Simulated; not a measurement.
# B3LYP/6-31G(d) (spherical functions) run of BH3 (borane)

What is the electronic atomisation energy of BH3 (borane) at B3LYP/6-31G* (spherical functions)? 

Program for the calculation: unnamed code.

54 further runs of the same task are left out: 54 set aside as unsound or not needed.

## Step 1: The structure to begin with

BH3: 4 atoms, total charge 0, spin state singlet. SMILES: `B`. The coordinates come from a PBE0-D4/def2-TZVP relaxation.

Bond lengths: B1–H2 1.193 Å, B1–H3 1.193 Å, B1–H4 1.193 Å. Angles: H2–B1–H3 120.0°, H2–B1–H4 120.0°, H3–B1–H4 120.0°.

## Step 2: The energy at B3LYP/6-31G(d) (spherical functions)

File input.yaml:

```yaml
crystal:
  periodic: [false, false, false]
  atoms:
    - {symbol: B, position_ang: [0.013900, -0.015100, -0.005100]}
    - {symbol: H, position_ang: [0.982200, 0.381700, 0.568800]}
    - {symbol: H, position_ang: [-0.276200, -1.171800, 0.043000]}
    - {symbol: H, position_ang: [-0.664400, 0.744900, -0.626900]}
basis:
  gaussian:
    orbitals: 6-31G_st_-spherical.json
hamiltonian:
  xc: {name: B3LYP}
accuracy: high
```

The basis set 6-31G* is read from a file made from the Basis Set Exchange's data (not shown).

Launch:

```bash
$ dft run input.yaml --threads 1 --pin off --max-ram 2610MiB --events-out events.jsonl --progress --plain --runs-dir runs
```

The program printed:

```text
Warning: RAYON_NUM_THREADS=1 ignored (pool sized by the plan → 1); use --threads N
Functional definition: B3LYP
  name "B3LYP"
  parameter a0 = 0.2
  parameter ax = 0.72
  parameter ac = 0.81
  exchange = (1 - a0 - ax)*slater_x + ax*b88_x + a0*exact_x
  correlation = (1 - ac)*vwn_rpa_c + ac*lyp_c
417 factors; integrals over basis functions are off by at most 2.5e-9 eV
mean field evaluation 1: about -723.7579 eV, gradient 1.0e1 eV
mean field evaluation 2: about -724.0486 eV, gradient 5.8e0 eV
mean field evaluation 4: about -724.1670 eV, gradient 1.5e-2 eV
mean field evaluation 8: about -724.1605 eV, gradient 2.2e-4 eV
mean field -724.16048637 eV, -26.6124070206 hartree, gradient 6.6e-9 eV, S^2 0.000000; 0 other end points of the search recorded, 0 dependent functions left out
reference -724.16051274 eV, -26.6124079895 hartree; 4, 4 occupied and 16, 16 virtual orbitals, 417 factors
Total energy: -724.16051274 eV, -26.6124079895 hartree
```

Run time: 0.61 s. Hardware: 1 thread of Arm Neoverse V1, shared host.

## Step 3: The B atom, same level

File job.yaml:

```yaml
crystal:
  periodic: [false, false, false]
  atoms:
    - symbol: B
      position_ang: [0.000000, 0.000000, 0.000000]
basis:
  gaussian:
    orbitals: 6-31G_st_-spherical.json
magnetization:
  spin_polarized: true
  initial_magnetization: 1
hamiltonian:
  xc: {name: B3LYP}
accuracy: high
```

The basis set 6-31G* is read from a file made from the Basis Set Exchange's data (not shown).

Run the same way, it converges to -24.65384 Eh (log not shown).

## Step 4: The H atom

File in.yaml:

```yaml
crystal:
  periodic: [false, false, false]
  atoms:
    - {symbol: H, position_ang: [0.000000, 0.000000, 0.000000]}
basis:
  gaussian: {orbitals: "6-31G*"}
magnetization: {spin_polarized: true, initial_magnetization: 1}
accuracy: high
hamiltonian: {xc: {name: B3LYP}}
```

Run the same way, it converges to -0.50027 Eh (log not shown).

## Step 5: Summary of results

Level: B3LYP/6-31G* (spherical functions).

```
                     quantity         value
       molecule: total energy  -26.61241 Eh
         B atom: total energy  -24.65384 Eh
                 B atom: ⟨S²⟩         0.752
         H atom: total energy   -0.50027 Eh
                 H atom: ⟨S²⟩         0.750
electronic atomisation energy     12.456 eV
```

**Reading.** Taking the molecule apart into free atoms costs 12.46 eV (287 kcal/mol), before zero-point energy and without spin-orbit coupling.
